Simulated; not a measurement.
## Molecular dynamics of BW12C12F3

The input (input.yaml):

```yaml
accuracy: low
crystal:
  lattice:
    - [5.75134, 0.0, 0.0]
    - [-2.87567, 4.980807, 0.0]
    - [0.0, 0.0, 22.04285]
  atoms:
    - { symbol: W, position: [0.0, 0.0, 0.0453662] }
    - { symbol: C, position: [0.3333333, 0.1666667, 0.1092676] }
    - { symbol: W, position: [0.0, 0.0, 0.1731691] }
    - { symbol: C, position: [0.3333333, 0.1666667, 0.2370705] }
    - { symbol: W, position: [0.0, 0.0, 0.300972] }
    - { symbol: C, position: [0.3333333, 0.1666667, 0.3648734] }
    - { symbol: W, position: [0.0, 0.5, 0.0453662] }
    - { symbol: C, position: [0.3333333, 0.6666667, 0.1092676] }
    - { symbol: W, position: [0.0, 0.5, 0.1731691] }
    - { symbol: C, position: [0.3333333, 0.6666667, 0.2370705] }
    - { symbol: W, position: [0.0, 0.5, 0.300972] }
    - { symbol: C, position: [0.3333333, 0.6666667, 0.3648734] }
    - { symbol: W, position: [0.5, 0.0, 0.0453662] }
    - { symbol: C, position: [0.8333333, 0.1666667, 0.1092676] }
    - { symbol: W, position: [0.5, 0.0, 0.1731691] }
    - { symbol: C, position: [0.8333333, 0.1666667, 0.2370705] }
    - { symbol: W, position: [0.5, 0.0, 0.300972] }
    - { symbol: C, position: [0.8333333, 0.1666667, 0.3648734] }
    - { symbol: W, position: [0.5, 0.5, 0.0453662] }
    - { symbol: C, position: [0.8333333, 0.6666667, 0.1092676] }
    - { symbol: W, position: [0.5, 0.5, 0.1731691] }
    - { symbol: C, position: [0.8333333, 0.6666667, 0.2370705] }
    - { symbol: W, position: [0.5, 0.5, 0.300972] }
    - { symbol: C, position: [0.8333333, 0.6666667, 0.3648734] }
    - { symbol: B, position: [0.0833981, 0.9294512, 0.5722613] }
    - { symbol: F, position: [0.1845328, 0.7697583, 0.5811757] }
    - { symbol: F, position: [0.2430847, 1.1902735, 0.5811757] }
    - { symbol: F, position: [-0.1774234, 0.8283217, 0.5811757] }
basis:
  ecutwfc: 420.0
kpoints:
  mp_grid: { grid: [2, 2, 1] }
hamiltonian:
  xc: pbe
  pseudopotentials: { kind: paw, paw: { folder: soft_1 } }
scf:
  occupations: { method: fermi_dirac, width: 0.15 }
  lower_state_search: "off"
md:
  timestep: 1.5
  n_steps: 210
  ensemble: nve
  initial_velocities: zero
  seed: 97742
  initial_site_velocities:
    - { site: 24, velocity: [0.003649, 0.0, -0.010026] }
    - { site: 25, velocity: [0.003649, 0.0, -0.010026] }
    - { site: 26, velocity: [0.003649, 0.0, -0.010026] }
    - { site: 27, velocity: [0.003649, 0.0, -0.010026] }
  constraints: [{ sites: [0, 1, 6, 7, 12, 13, 18, 19] }]
```

Run as:

```bash
$ dft run input.yaml --threads 2 --pin off --max-ram 5120MiB --backend cpu --events-out ev --progress --plain --runs-dir out
```

It starts from an unrelaxed structure (largest force component 5.35 eV/Å).

Output, in part (step lines):

```
md step     0: t =     0.00 fs  T =   154.7 K  F+E_penalty+E_count = -130209.20677192 eV  E_kin = 0.399992 eV  conserved = -130208.80678027 eV  (12 SCF iters)
md step     1: t =     1.50 fs  T =   182.9 K  F+E_penalty+E_count = -130209.27982992 eV  E_kin = 0.472870 eV  conserved = -130208.80695976 eV  (8 SCF iters)
md step     2: t =     3.00 fs  T =   266.2 K  F+E_penalty+E_count = -130209.49576477 eV  E_kin = 0.688215 eV  conserved = -130208.80755007 eV  (9 SCF iters)
md step     3: t =     4.50 fs  T =   400.9 K  F+E_penalty+E_count = -130209.84501778 eV  E_kin = 1.036295 eV  conserved = -130208.80872264 eV  (9 SCF iters)
md step     4: t =     6.00 fs  T =   579.5 K  F+E_penalty+E_count = -130210.30899920 eV  E_kin = 1.498186 eV  conserved = -130208.81081294 eV  (9 SCF iters)
md step     5: t =     7.50 fs  T =   789.5 K  F+E_penalty+E_count = -130210.85540366 eV  E_kin = 2.041055 eV  conserved = -130208.81434875 eV  (6 SCF iters)
md step     6: t =     9.00 fs  T =  1010.3 K  F+E_penalty+E_count = -130211.43144065 eV  E_kin = 2.611735 eV  conserved = -130208.81970611 eV  (6 SCF iters)
md step     7: t =    10.50 fs  T =  1212.2 K  F+E_penalty+E_count = -130211.96005158 eV  E_kin = 3.133844 eV  conserved = -130208.82620755 eV  (5 SCF iters)
[... lines left out ...]
md step   210: t =   315.00 fs  T =  1122.9 K  F+E_penalty+E_count = -130211.73049795 eV  E_kin = 2.903010 eV  conserved = -130208.82748784 eV  (8 SCF iters)
```

The steps, from the saved trajectory:

| time (fs) | T (K) | potential energy less start (eV) | conserved less start (meV/atom) |
| --- | --- | --- | --- |
| 0.0 | 155 | 0.000 | 0.00 |
| 10.5 | 1212 | -2.753 | -0.69 |
| 21.0 | 483 | -0.852 | -0.09 |
| 31.5 | 1104 | -2.475 | -0.79 |
| 42.0 | 779 | -1.620 | -0.24 |
| 52.5 | 368 | -0.553 | -0.04 |
| 63.0 | 1449 | -3.375 | -1.02 |
| 73.5 | 282 | -0.322 | 0.20 |
| 84.0 | 1386 | -3.208 | -0.94 |
| 94.5 | 493 | -0.878 | -0.10 |
| 105.0 | 805 | -1.689 | -0.27 |
| 115.5 | 1068 | -2.380 | -0.65 |
| 126.0 | 668 | -1.333 | -0.27 |
| 136.5 | 1037 | -2.297 | -0.52 |
| 147.0 | 489 | -0.870 | -0.17 |
| 157.5 | 1050 | -2.333 | -0.66 |
| 168.0 | 544 | -1.009 | -0.09 |
| 178.5 | 1062 | -2.366 | -0.77 |
| 189.0 | 515 | -0.936 | -0.15 |
| 199.5 | 901 | -1.943 | -0.48 |
| 210.0 | 580 | -1.109 | -0.31 |
| 220.5 | 885 | -1.903 | -0.53 |
| 231.0 | 663 | -1.323 | -0.36 |
| 241.5 | 613 | -1.192 | -0.30 |
| 252.0 | 990 | -2.177 | -0.67 |
| 262.5 | 398 | -0.631 | -0.06 |
| 273.0 | 1204 | -2.736 | -0.80 |
| 283.5 | 306 | -0.389 | 0.04 |
| 294.0 | 1294 | -2.971 | -0.92 |
| 304.5 | 352 | -0.509 | 0.03 |
| 315.0 | 1123 | -2.524 | -0.74 |

All steps were run. The conserved energy stayed within 1.1 meV per atom of its start (net change -0.74 meV per atom), so the integration is sound. A run of 0.32 ps of so small a system gives no equilibrium averages. Limits of this set-up: coarse k mesh, slab without dipole correction, no dispersion correction for a molecule that may bind weakly, low accuracy level.

Mean squared displacements from the first frame to the last: W 0.00 Å², C 0.02 Å², B 5.70 Å², F 6.35 Å².

Last frame:

```xyz
28
Lattice="5.7513 0.0000 0.0000 -2.8757 4.9808 0.0000 0.0000 0.0000 22.0429" Properties=species:S:1:pos:R:3
W 0.000 0.000 1.000
C 1.438 0.830 2.409
W 0.001 -0.003 3.827
C 1.435 0.799 5.282
W -0.002 -0.010 6.684
C 1.440 0.784 7.864
W -1.438 2.490 1.000
C 0.000 3.321 2.409
W -1.438 2.491 3.826
C -0.017 3.322 5.288
W -1.441 2.476 6.685
C 0.011 3.313 7.793
W 2.876 0.000 1.000
C 4.314 0.830 2.409
W 2.875 -0.003 3.826
C 4.315 0.816 5.325
W 2.877 -0.008 6.681
C 4.316 0.811 7.747
W 1.438 2.490 1.000
C 2.876 3.321 2.409
W 1.438 2.488 3.823
C 2.893 3.326 5.289
W 1.440 2.474 6.672
C 2.864 3.312 7.778
B -1.041 4.816 10.531
F -0.071 3.948 10.496
F -0.767 6.066 10.795
F -2.285 4.431 10.466
```

Time of the run: 44 min on 2 threads of Arm Neoverse V1, with other jobs on the host, peak memory 1.6 GiB.
